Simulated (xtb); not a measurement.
# GFN2-xTB run of GeHBr2Cl (SMILES [Cl][GeH]([Br])[Br])

Aim: the vertical singlet–triplet gap of GeHBr2Cl at GFN2-xTB, from 2 runs. 

Program for the calculation: xtb 6.7.1.

13 further runs of the same task are left out: 13 set aside as unsound or not needed.

## (1) The system as given

GeHBr2Cl has 5 atoms, charge 0, and is taken as a singlet. As SMILES, `[Cl][GeH]([Br])[Br]`. Geometry: a GFN2-xTB relaxation, a rough one for these elements and not checked as a minimum.

Bond lengths: Cl1–Ge2 2.106 Å, Ge2–Br3 2.299 Å, Ge2–Br4 2.299 Å, Ge2–H5 1.527 Å. Angles: Cl1–Ge2–Br3 110.1°, Cl1–Ge2–Br4 110.1°, Br3–Ge2–Br4 109.0°, Cl1–Ge2–H5 112.8°, Br3–Ge2–H5 107.3°, Br4–Ge2–H5 107.3°.

## (2) Energy and forces at GFN2-xTB

mol.xyz reads:

```xyz
5

Cl    -1.00720    -0.17845     1.86255
Ge     0.01499     0.14068     0.04903
Br     1.85520    -1.23210    -0.07294
Br    -1.37102    -0.30719    -1.73003
H      0.50804     1.57707    -0.10861
```

Command:

```console
$ xtb mol.xyz --grad --gfn 2 -c 0 --uhf 0 | tee xtb.out
```

The log of the run:

```text
* xtb version 6.7.1
[...]
          :  # basis functions                  41          :
[...]
          :  # electrons                        26          :
[...]
          :  Hamiltonian                  GFN2-xTB          :
[...]
          :  net charge                          0          :
          :  unpaired electrons                  0          :
[...]
   *** convergence criteria satisfied after 16 iterations ***
[...]
         ::                     SUMMARY                     ::
         :::::::::::::::::::::::::::::::::::::::::::::::::::::
         :: total energy             -15.305957498710 Eh    ::
         :: gradient norm              0.000205579046 Eh/a0 ::
         :: HOMO-LUMO gap              4.975471102332 eV    ::
         ::.................................................::
         :: SCC energy               -15.321165983730 Eh    ::
         :: -> isotropic ES           -0.004937538854 Eh    ::
         :: -> anisotropic ES         -0.000681024678 Eh    ::
         :: -> anisotropic XC         -0.020888067962 Eh    ::
         :: -> dispersion             -0.005365536203 Eh    ::
         :: repulsion energy           0.015208485021 Eh    ::
         :: add. restraining           0.000000000000 Eh    ::
         :: total charge               0.000000000000 e     ::
         :::::::::::::::::::::::::::::::::::::::::::::::::::::
[...]
        13        2.0000           -0.4496418             -12.2354 (HOMO)
        14                         -0.2667966              -7.2599 (LUMO)
[...]
     #   Z          covCN         q      C6AA      α(0)
     1  17 Cl       0.821    -0.119   102.765    15.508
     2  32 Ge       3.429     0.316   170.386    23.697
     3  35 Br       0.850    -0.110   187.848    22.098
     4  35 Br       0.850    -0.110   187.849    22.098
     5   1 H        0.931     0.023     2.683     2.561
[...]
     #   Z sym  total        # sym  WBO       # sym  WBO       # sym  WBO
 ---------------------------------------------------------------------------
     1  17 Cl   1.398 --     2 Ge   1.162
     2  32 Ge   4.067 --     1 Cl   1.162     3 Br   1.089     4 Br   1.089
                             5 H    0.727
     3  35 Br   1.337 --     2 Ge   1.089
     4  35 Br   1.337 --     2 Ge   1.089
     5   1 H    0.999 --     2 Ge   0.727
 ---------------------------------------------------------------------------
[...]
molecular dipole:
                 x           y           z       tot (Debye)
 q only:        0.157       0.513      -0.019
   full:       -0.307       1.321       1.333       4.832
molecular quadrupole (traceless):
[...]
          | TOTAL ENERGY              -15.305957498710 Eh   |
          | GRADIENT NORM               0.000205579046 Eh/α |
          | HOMO-LUMO GAP               4.975471102332 eV   |
           -------------------------------------------------
[...]
```

Standard error:

```text
normal termination of xtb
```

Run time: 0.038 s. Hardware: 1 thread of Intel Xeon Platinum 8375C at 2.90GHz (Ice Lake), shared host.

## (3) The triplet, same level

in.coord reads:

```
$coord angs
    -1.0072000    -0.1784500     1.8625500  Cl
     0.0149900     0.1406800     0.0490300  Ge
     1.8552000    -1.2321000    -0.0729400  Br
    -1.3710200    -0.3071900    -1.7300300  Br
     0.5080400     1.5770700    -0.1086100  H
$end
```

Command:

```console
$ xtb in.coord -u 2 --grad --gfn 2 --json -P 1 > xtb.out
```

The log of the run (excerpt; [...] marks lines left out):

```text
* xtb version 6.7.1
[...]
          :  # basis functions                  41          :
[...]
          :  # electrons                        26          :
[...]
          :  Hamiltonian                  GFN2-xTB          :
[...]
          :  net charge                          0          :
          :  unpaired electrons                  2          :
[...]
   *** convergence criteria satisfied after 31 iterations ***
[...]
         ::                     SUMMARY                     ::
         :::::::::::::::::::::::::::::::::::::::::::::::::::::
         :: total energy             -15.116500670360 Eh    ::
         :: gradient norm              0.136966794541 Eh/a0 ::
         :: HOMO-LUMO gap              2.603368655350 eV    ::
         ::.................................................::
         :: SCC energy               -15.131709155381 Eh    ::
         :: -> isotropic ES           -0.009929850340 Eh    ::
         :: -> anisotropic ES          0.001212283280 Eh    ::
         :: -> anisotropic XC         -0.027986566978 Eh    ::
         :: -> dispersion             -0.005540975088 Eh    ::
         :: repulsion energy           0.015208485021 Eh    ::
         :: add. restraining           0.000000000000 Eh    ::
         :: total charge               0.000000000049 e     ::
         :::::::::::::::::::::::::::::::::::::::::::::::::::::
[...]
        14        1.0000           -0.2724966              -7.4150 (HOMO)
        15                         -0.1768245              -4.8116 (LUMO)
[...]
molecular dipole:
                 x           y           z       tot (Debye)
 q only:        0.148       0.175      -0.190
   full:       -0.099       1.312       0.927       4.090
molecular quadrupole (traceless):
[...]
          | TOTAL ENERGY              -15.116500670360 Eh   |
          | GRADIENT NORM               0.136966794541 Eh/α |
          | HOMO-LUMO GAP               2.603368655350 eV   |
           -------------------------------------------------
[...]
```

Standard error:

```text
normal termination of xtb
```

Run time: 0.046 s. Hardware: 1 thread of Intel Xeon Platinum 8375C at 2.90GHz (Ice Lake), shared host.

## (4) What came out

At GFN2-xTB:

```
                                        quantity          value
                           singlet: total energy   -15.30596 Eh
                          singlet: dipole moment         4.83 D
                            singlet: HOMO energy      -12.24 eV
                            singlet: LUMO energy       -7.26 eV
                          singlet: HOMO–LUMO gap        4.98 eV
                      singlet: dispersion energy  -14.09 kJ/mol
               singlet: largest force on an atom     0.008 eV/Å
         singlet: mean polarisability (D4 model)     86.0 bohr³
                           triplet: total energy   -15.11650 Eh
                          triplet: dipole moment         4.09 D
            triplet: HOMO energy (partly filled)       -7.42 eV
                            triplet: LUMO energy       -4.81 eV
                      triplet: dispersion energy  -14.55 kJ/mol
               triplet: largest force on an atom     4.083 eV/Å
         triplet: mean polarisability (D4 model)     86.5 bohr³
vertical energy of the triplet above the singlet       5.155 eV
```

**Reading.** The method runs without spin polarisation, so open shells lack the exchange term that lowers high spin: such gaps come out too high and can have the wrong sign. At this shape the triplet lies 5.16 eV (119 kcal/mol) above the singlet.
